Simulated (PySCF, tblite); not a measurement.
**C₄H₁₃B₂NS₂: geometry, infrared bands and NMR shifts**

Wanted: the infrared bands and NMR shifts of C₄H₁₃B₂NS₂ (`CSBB(SC)N(C)C`), by calculation.

Computed with tblite 0.8.0 and PySCF 2.14.0, with density-fitted response routines of our own, on a single molecule in the gas phase. Atoms count from 0, in the outputs and in this text.

## (1) Starting geometry

22 atoms, charge 0, multiplicity 1; geometry from: force field or distance geometry start.

Bonds of the start (Å): C0–S1 1.81, S1–B2 1.89, B2–B3 1.67, B3–S4 1.90, S4–C5 1.83, B3–N6 1.51, N6–C7 1.41, N6–C8 1.44, C0–H9 1.11, C0–H10 1.09, C0–H11 1.11, B2–H12 1.19, C5–H13 1.12, C5–H14 1.10, C5–H15 1.11, C7–H16 1.10, C7–H17 1.13, C7–H18 1.10, C8–H19 1.11, C8–H20 1.13, C8–H21 1.09.

## (2) Optimising the geometry with GFN2-xTB

What the job is given:

```
{"job": {"kind": "relax", "xc": "GFN2-xTB", "basis": "xTB"}, "charge": 0, "multiplicity": 1}
C      3.860300    -0.535000     0.850900
S      2.697600     0.595300     0.050100
B      1.133600    -0.271100    -0.548100
B     -0.214700    -0.138200     0.421900
S     -0.279800     1.425300     1.498600
C     -0.592900     2.768300     0.290700
N     -1.568300    -0.595700    -0.065800
C     -1.791200    -0.457900    -1.452800
C     -2.039300    -1.830700     0.515000
H      3.439400    -1.563600     0.846800
H      4.848900    -0.524200     0.387100
H      3.935400    -0.228800     1.915700
H      0.897300    -0.096500    -1.702500
H      0.137700     3.600700     0.456700
H     -0.415800     2.414400    -0.734200
H     -1.654100     3.097100     0.342600
H     -1.540100    -1.351800    -2.043100
H     -2.894600    -0.288200    -1.615400
H     -1.289800     0.455400    -1.816100
H     -2.728300    -2.357000    -0.184000
H     -2.687200    -1.553700     1.392700
H     -1.264400    -2.544800     0.791500
```

Command:

```sh
$ OMP_NUM_THREADS=1 python probes_run.py task.json out
```

This one command runs all jobs of the session in turn.

The program printed:

```text
step      E/eV     max force
  0    -734.88045    2.101
  1    -735.15106    1.271
  2    -735.27423    1.139
  3    -735.40184    1.028
  4    -735.50485    0.855
  5    -735.55740    0.592
  6    -735.59540    0.482
  7    -735.63300    0.540
  8    -735.67825    0.530
  9    -735.73392    0.765
 10    -735.80098    0.901
 11    -735.87447    0.779
 12    -735.95643    0.683
 13    -736.04197    0.606
 14    -736.11388    0.748
 15    -736.18614    0.688
 16    -736.25394    0.665
 17    -736.30162    0.589
 18    -736.34197    0.521
 19    -736.39477    0.571
 20    -736.44891    0.881
 21    -736.51431    0.780
 22    -736.58293    0.609
 23    -736.66444    0.596
 24    -736.70206    0.604
 25    -736.75170    0.501
 26    -736.77464    0.381
 27    -736.79853    0.432
 28    -736.83185    0.491
 29    -736.88407    0.532
 30    -736.94372    0.617
 31    -736.99646    0.616
 32    -737.04994    0.624
 33    -737.10863    0.568
 34    -737.17602    0.508
 35    -737.22413    0.430
 36    -737.26136    0.380
 37    -737.28575    0.335
 38    -737.30872    0.342
 39    -737.33340    0.362
 40    -737.36469    0.458
 41    -737.39642    0.425
 42    -737.42474    0.411
 43    -737.45497    0.409
 44    -737.49455    0.415
 45    -737.53148    0.385
 46    -737.56121    0.376
 47    -737.57607    0.369
 48    -737.58444    0.220
 49    -737.59026    0.167
 50    -737.59627    0.140
 51    -737.60095    0.141
 52    -737.60640    0.138
 53    -737.61173    0.177
 54    -737.61673    0.191
 55    -737.62121    0.170
 56    -737.62596    0.150
 57    -737.63183    0.192
 58    -737.63992    0.194
 59    -737.65004    0.226
 60    -737.66165    0.231
 61    -737.67320    0.266
 62    -737.68757    0.295
 63    -737.70171    0.299
 64    -737.72188    0.270
 65    -737.73072    0.203
 66    -737.73792    0.150
 67    -737.74206    0.158
 68    -737.74729    0.224
 69    -737.75123    0.159
 70    -737.75386    0.113
 71    -737.75565    0.093
 72    -737.75818    0.115
 73    -737.76193    0.170
 74    -737.76653    0.159
 75    -737.77143    0.144
 76    -737.77687    0.150
 77    -737.78312    0.151
 78    -737.78921    0.216
 79    -737.79439    0.177
 80    -737.79771    0.160
 81    -737.80102    0.134
 82    -737.80401    0.113
 83    -737.80796    0.151
 84    -737.81103    0.123
 85    -737.81545    0.149
 86    -737.81934    0.118
 87    -737.82188    0.085
 88    -737.82311    0.063
 89    -737.82376    0.057
 90    -737.82433    0.048
 91    -737.82493    0.042
 92    -737.82536    0.048
 93    -737.82578    0.050
 94    -737.82630    0.056
 95    -737.82707    0.056
 96    -737.82801    0.059
 97    -737.82894    0.066
 98    -737.82984    0.078
 99    -737.83084    0.073
100    -737.83195    0.058
101    -737.83303    0.056
102    -737.83394    0.079
103    -737.83479    0.084
104    -737.83593    0.089
105    -737.83741    0.083
106    -737.83906    0.093
107    -737.84058    0.100
108    -737.84236    0.107
109    -737.84463    0.106
110    -737.84736    0.105
111    -737.84970    0.108
112    -737.85120    0.077
113    -737.85201    0.096
114    -737.85320    0.063
115    -737.85483    0.059
116    -737.85583    0.057
117    -737.85665    0.060
118    -737.85755    0.068
119    -737.85933    0.086
120    -737.86124    0.112
121    -737.86319    0.104
122    -737.86474    0.095
123    -737.86623    0.094
124    -737.86792    0.104
125    -737.86871    0.276
126    -737.87214    0.155
127    -737.87596    0.105
128    -737.88287    0.116
129    -737.89111    0.225
130    -737.89731    0.228
131    -737.90361    0.343
132    -737.91162    0.188
133    -737.91850    0.172
134    -737.92493    0.234
135    -737.92996    0.173
136    -737.93467    0.228
137    -737.94124    0.202
138    -737.95365    0.230
139    -737.96147    0.247
140    -737.97054    0.251
141    -737.97833    0.191
142    -737.98424    0.226
143    -737.99131    0.206
144    -737.99713    0.206
145    -738.00173    0.200
146    -738.00748    0.186
147    -738.01231    0.178
148    -738.01659    0.155
149    -738.02019    0.147
150    -738.02383    0.160
151    -738.02728    0.123
152    -738.03005    0.124
153    -738.03319    0.137
154    -738.03575    0.097
155    -738.03835    0.109
156    -738.04202    0.147
157    -738.04669    0.146
158    -738.05213    0.142
159    -738.05640    0.122
160    -738.05935    0.187
161    -738.06242    0.130
162    -738.06538    0.109
163    -738.06777    0.092
164    -738.06955    0.077
165    -738.07123    0.086
166    -738.07297    0.089
167    -738.07497    0.079
168    -738.07665    0.080
169    -738.07788    0.076
170    -738.07878    0.065
171    -738.07952    0.049
172    -738.08029    0.056
173    -738.08068    0.040
174    -738.08100    0.035
175    -738.08123    0.037
176    -738.08151    0.043
177    -738.08183    0.048
178    -738.08226    0.052
179    -738.08284    0.056
180    -738.08364    0.053
181    -738.08463    0.062
182    -738.08568    0.077
183    -738.08663    0.085
184    -738.08756    0.092
185    -738.08853    0.072
186    -738.08968    0.100
187    -738.09090    0.119
188    -738.09222    0.135
189    -738.09353    0.111
190    -738.09519    0.089
191    -738.09664    0.085
192    -738.09768    0.091
193    -738.09841    0.078
194    -738.09921    0.063
195    -738.10024    0.050
196    -738.10094    0.045
197    -738.10146    0.039
198    -738.10183    0.039
199    -738.10215    0.038
200    -738.10242    0.034
201    -738.10263    0.028
202    -738.10279    0.026
203    -738.10291    0.018
204    -738.10300    0.018
205    -738.10307    0.022
206    -738.10313    0.017
207    -738.10317    0.010
208    -738.10320    0.010
209    -738.10322    0.010
210    -738.10325    0.014
211    -738.10330    0.018
212    -738.10339    0.023
213    -738.10354    0.029
214    -738.10374    0.034
215    -738.10397    0.029
216    -738.10420    0.029
217    -738.10444    0.027
218    -738.10473    0.033
219    -738.10508    0.040
220    -738.10542    0.033
221    -738.10568    0.034
222    -738.10584    0.030
223    -738.10595    0.024
224    -738.10604    0.018
225    -738.10611    0.015
226    -738.10615    0.015
227    -738.10618    0.015
228    -738.10620    0.015
229    -738.10623    0.014
230    -738.10627    0.014
231    -738.10632    0.020
232    -738.10638    0.020
233    -738.10644    0.014
234    -738.10648    0.013
235    -738.10652    0.013
236    -738.10655    0.011
237    -738.10657    0.008
```

Step by step: (not every step is listed)

```
step  energy from step 0 (eV)  largest force (eV/Å)
   0                   0.0000                2.1008
   1                  -0.2706                1.2714
   2                  -0.3938                1.1392
   3                  -0.5214                1.0278
   4                  -0.6244                0.8547
   5                  -0.6770                0.5919
   6                  -0.7150                0.4817
   7                  -0.7526                0.5398
   8                  -0.7978                0.5296
  30                  -2.0633                0.6169
  52                  -2.7260                0.1377
  74                  -2.8861                0.1586
  96                  -2.9476                0.0586
 118                  -2.9771                0.0676
 140                  -3.0901                0.2515
 162                  -3.1849                0.1087
 184                  -3.2071                0.0915
 206                  -3.2227                0.0171
 228                  -3.2257                0.0150
 232                  -3.2259                0.0197
 233                  -3.2260                0.0144
 234                  -3.2260                0.0133
 235                  -3.2261                0.0133
 236                  -3.2261                0.0110
 237                  -3.2261                0.0081
```

Distances of close pairs at the start and the end, largest changes first:

| bond | before (Å) | after (Å) | change (Å) |
| --- | --- | --- | --- |
| S1–B2 | 1.885 | 1.763 | -0.123 |
| B3–N6 | 1.510 | 1.392 | -0.117 |
| B3–S4 | 1.899 | 1.837 | -0.062 |
| C8–H20 | 1.126 | 1.087 | -0.039 |
| N6–C7 | 1.412 | 1.447 | +0.035 |
| C5–H13 | 1.120 | 1.085 | -0.034 |
| C7–H17 | 1.128 | 1.095 | -0.033 |
| C5–H15 | 1.112 | 1.086 | -0.027 |

The final coordinates are the input of the step that follows.

## (3) Infrared spectrum with GFN2-xTB

What the job is given:

```
{"job": {"kind": "ir", "xc": "GFN2-xTB", "basis": "xTB"}, "charge": 0, "multiplicity": 1}
C      2.526169    -0.508467     0.299349
S      2.371915     0.641474    -1.118835
B      0.644867     0.979288    -1.221188
B     -0.465015     0.371546    -0.145848
S     -0.894347     1.364194     1.339190
C      0.073064     2.891684     1.088575
N     -1.075628    -0.873390    -0.272510
C     -0.823736    -1.763331    -1.384701
C     -2.043464    -1.434474     0.644933
H      2.122434    -1.475418     0.016938
H      3.582816    -0.599030     0.528280
H      1.987950    -0.113321     1.154435
H      0.396584     1.715462    -2.104592
H     -0.149151     3.543305     1.927742
H      1.135112     2.664990     1.069355
H     -0.227021     3.365796     0.159187
H     -0.475377    -2.736583    -1.023321
H     -1.739848    -1.925790    -1.961646
H     -0.069614    -1.338627    -2.044067
H     -2.979702    -1.652933     0.122411
H     -2.244177    -0.730612     1.448160
H     -1.664244    -2.366377     1.076516
```

The program printed:

```text
mode    cm-1     km/mol
  1      40.5      0.29
  2      59.7      3.86
  3      75.0      0.75
  4      79.4      1.85
  5      92.1      2.61
  6     104.2      0.78
  7     124.4      0.78
  8     143.5      0.83
  9     160.2      1.85
 10     168.0      0.59
 11     239.3      0.19
 12     256.6      0.51
 13     286.2      1.53
 14     310.0      0.80
 15     367.8      4.28
 16     409.3      8.48
 17     472.8     12.76
 18     584.2     15.10
 19     677.1     62.59
 20     707.8     12.89
 21     727.4      7.79
 22     794.5     28.71
 23     875.9     26.74
 24     933.7     20.10
 25     939.2      2.13
 26     941.5      1.40
 27     954.7      6.16
 28     969.1      9.03
 29    1049.3     26.12
 30    1054.6     16.61
 31    1087.9      1.34
 32    1135.3      4.69
 33    1139.0     56.37
 34    1206.8     15.25
 35    1318.2      3.32
 36    1325.1      1.24
 37    1410.7     53.71
 38    1413.6      6.62
 39    1444.2     74.43
 40    1447.1     15.85
 41    1455.9      8.30
 42    1456.7      0.88
 43    1462.2      5.22
 44    1472.3      0.89
 45    1483.0      6.44
 46    1487.3      8.63
 47    1510.6     42.70
 48    2595.2    108.02
 49    2923.1     44.62
 50    2931.6     28.45
 51    2948.3     27.92
 52    2956.6     98.84
 53    3026.3      9.85
 54    3028.6     28.04
 55    3035.0      9.21
 56    3040.4      2.95
 57    3047.4      6.80
 58    3051.5     14.30
 59    3053.9     11.15
 60    3060.2      4.60
```

Which atoms move in the most intense modes:

| cm⁻¹ | km/mol | atoms |
| --- | --- | --- |
| 677 | 62.6 | H12 62 %, B2 29 % |
| 1139 | 56.4 | B3 22 %, H18 16 %, H20 14 % |
| 1411 | 53.7 | H18 22 %, H16 16 %, C7 15 %, H17 14 % |
| 1444 | 74.4 | N6 22 %, B3 14 %, H21 10 %, H19 10 % |
| 1511 | 42.7 | H17 23 %, H16 22 %, N6 14 %, H19 13 % |
| 2595 | 108.0 | H12 92 % |
| 2923 | 44.6 | H16 51 %, H17 39 % |
| 2957 | 98.8 | H19 51 %, H21 29 % |

## (4) Shielding tensors: PBE0/pcSseg-1

Settings changed since step 3:

```diff
@@ -1,2 +1,2 @@
-{"job": {"kind": "ir", "xc": "GFN2-xTB", "basis": "xTB"}, "charge": 0, "multiplicity": 1}
+{"job": {"kind": "nmr", "xc": "PBE0", "basis": "pcSseg-1"}, "charge": 0, "multiplicity": 1}
 C      2.526169    -0.508467     0.299349
```

Method: GIAO PBE0/pcSseg-1 NMR shielding, non-relativistic, gas phase.

The program printed:

```text
coarse grid: 18888 points
cycle   1  E = -1060.3911152423  dE =  8.186e-01  |g| = 3.486e-01  |ddm| = 4.150e+00
cycle   2  E = -1060.4005672459  dE = -9.452e-03  |g| = 3.139e-01  |ddm| = 8.246e-01
cycle   3  E = -1060.4270413361  dE = -2.647e-02  |g| = 8.029e-02  |ddm| = 4.519e-01
cycle   4  E = -1060.4286177924  dE = -1.576e-03  |g| = 3.002e-02  |ddm| = 1.325e-01
cycle   5  E = -1060.4288167760  dE = -1.990e-04  |g| = 6.814e-03  |ddm| = 3.159e-02
cycle   6  E = -1060.4288257951  dE = -9.019e-06  |g| = 2.961e-03  |ddm| = 9.317e-03
final grid: 171568 points
cycle   7  E = -1060.4823655753  dE = -5.386e-05  |g| = 1.317e-02  |ddm| = 4.594e-02
cycle   8  E = -1060.4823321024  dE =  3.347e-05  |g| = 1.714e-02  |ddm| = 2.927e-02
cycle   9  E = -1060.4824094697  dE = -7.737e-05  |g| = 1.263e-03  |ddm| = 1.907e-02
cycle  10  E = -1060.4824099000  dE = -4.302e-07  |g| = 3.414e-04  |ddm| = 1.919e-03
cycle  11  E = -1060.4824099306  dE = -3.064e-08  |g| = 8.557e-05  |ddm| = 4.439e-04
cycle  12  E = -1060.4824099325  dE = -1.881e-09  |g| = 3.392e-05  |ddm| = 1.385e-04
cycle  13  E = -1060.4824099328  dE = -3.206e-10  |g| = 6.904e-06  |ddm| = 4.491e-05
converged SCF energy = -1060.4824099328

GIAO shielding tensors (ppm)
atom      isotropic    diamagn.    paramagn.     s11        s22        s33       span
  0 C      164.730     253.370     -88.639    150.159    157.440    186.592     36.433
  1 S      371.140    1059.060    -687.920     55.358    479.221    578.842    523.484
  2 B       21.643     199.749    -178.106    -67.897     -1.471    134.297    202.194
  3 B       55.821     198.987    -143.166     28.922     34.953    103.589     74.668
  4 S      563.703    1061.570    -497.866    456.679    575.075    659.357    202.678
  5 C      171.513     251.821     -80.308    159.389    168.778    186.372     26.983
  6 N      151.845     325.419    -173.574     49.223    187.077    219.235    170.011
  7 C      140.237     247.017    -106.780    113.845    122.236    184.630     70.785
  8 C      145.249     246.671    -101.422    123.727    129.684    182.337     58.610
  9 H       29.402      33.050      -3.649     24.929     28.345     34.930     10.001
 10 H       29.577      29.643      -0.066     24.447     27.062     37.224     12.778
 11 H       29.103      33.341      -4.238     24.346     28.999     33.963      9.617
 12 H       23.513      31.394      -7.881     17.472     25.611     27.456      9.984
 13 H       29.842      29.123       0.719     24.322     27.045     38.158     13.836
 14 H       29.853      31.691      -1.839     23.801     29.932     35.826     12.025
 15 H       29.675      30.587      -0.912     24.741     27.650     36.634     11.893
 16 H       28.999      30.512      -1.514     25.574     26.785     34.637      9.063
 17 H       28.901      29.287      -0.386     25.131     26.276     35.297     10.167
 18 H       28.866      31.736      -2.870     23.999     30.323     32.276      8.277
 19 H       29.187      28.781       0.405     25.338     26.445     35.777     10.439
 20 H       28.122      31.215      -3.093     21.977     30.671     31.718      9.741
 21 H       29.190      30.090      -0.900     25.118     27.080     35.371     10.253
```

Run time: 1.7 min. Hardware: 1 thread of Arm Neoverse N1, shared host; peak memory 1 GiB.

The references, computed at this level on geometries of the same kind, shield at (ppm): 1H TMS 31.72, 13C TMS 186.9, 15N NH3 267.7, 11B BF3·OEt2 100.1, 33S CS2 504. Their shielding less the atom's gives the shift. The references are single molecules in the gas phase, so shifts against H2O, NH3, PH3, H3PO4 or CFCl3 are not on the usual liquid scales and can be off by tens of ppm. Atoms listed in one row are averaged.

| atoms | environment | σ (ppm) | δ (ppm) | δ scaled to CDCl3 |
| --- | --- | --- | --- | --- |
| C7, C8 | methyl carbon bonded to N | 142.7 | 44.2 | 41.2 |
| C0 | methyl carbon bonded to S | 164.7 | 22.2 | 15.3 |
| C5 | methyl carbon bonded to S | 171.5 | 15.4 | 8.7 |
| H12 | hydrogen on a boron bonded to B, S | 23.51 | 8.20 | – |
| H16, H17, H18, H19, H20, H21 | hydrogen on a methyl carbon bonded to N | 28.88 | 2.84 | 2.78 |
| H9, H10, H11 | hydrogen on a methyl carbon bonded to S | 29.36 | 2.36 | 2.33 |
| H13, H14, H15 | hydrogen on a methyl carbon bonded to S | 29.79 | 1.93 | 1.92 |
| S1 | sulfur bonded to C, B | 371 | 133 | – |
| S4 | sulfur bonded to C, B | 564 | -60 | – |
| B2 | boron bonded to B, S, H | 21.6 | 78.4 | – |
| B3 | boron bonded to B, N, S | 55.8 | 44.2 | – |
| N6 | nitrogen bonded to 2 C, B | 151.8 | 115.9 | – |

The scaled column applies a straight-line fit of computed shieldings to shifts measured in CDCl3, with any fitted terms for Cl, Br or S neighbours (root-mean-square error 0.16 ppm for H, 1.9 ppm for C).

Charges from the same density, by scheme (e):

| atoms | Mulliken | IAO | Hirshfeld | ESP fit |
| --- | --- | --- | --- | --- |
| C0 | -0.39 | -0.51 | -0.12 | -0.04 |
| S1 | -0.12 | 0.17 | 0.01 | -0.22 |
| B2 | -0.13 | -0.22 | 0.01 | 0.06 |
| B3 | 0.37 | -0.05 | 0.04 | 0.02 |
| S4 | -0.29 | 0.03 | -0.06 | -0.24 |
| C5 | -0.38 | -0.49 | -0.12 | -0.32 |
| N6 | -0.66 | -0.20 | -0.11 | 0.07 |
| C7, C8 | -0.09 | -0.30 | -0.06 | -0.34 |

Mayer bond orders: C0–S1 0.99, S1–B2 1.33, B2–B3 0.98, B3–S4 1.02, S4–C5 1.01, B3–N6 1.22, N6–C7 0.97, N6–C8 0.96.

## (5) Results

| quantity | value |
| --- | --- |
| strongest single infrared mode (GFN2-xTB) | 2595 cm⁻¹, 108 km/mol |
| zero-point energy (GFN2-xTB) | 109.4 kcal/mol |
| 13C shifts against TMS (PBE0/pcSseg-1, means over atoms taken as alike) | 44.2, 22.2, 15.4 ppm |
| 1H shifts against TMS (PBE0/pcSseg-1, means over atoms taken as alike) | 8.20, 2.84, 2.36, 1.93 ppm |
| 33S shifts against CS2 (PBE0/pcSseg-1) | 133, -60 ppm |
| 11B shifts against BF3·OEt2 (PBE0/pcSseg-1) | 78.4, 44.2 ppm |
| 15N shifts against NH3 (PBE0/pcSseg-1) | 115.9 ppm |

**Reading.** Relaxing lowered the energy by 3.226 eV in 237 steps; the close pair that moved most is S1–B2, from 1.885 to 1.763 Å. All 60 modes are real, so the xTB geometry is a minimum. The strongest single mode, at 2595 cm⁻¹, moves mainly H12. GFN2-xTB is a fitted tight-binding method: band positions and strengths are rough. Its intensities can rank the bands wrongly. At PBE0/pcSseg-1: Shielding is most anisotropic at S1 (span 523 ppm, paramagnetic term -688 ppm).
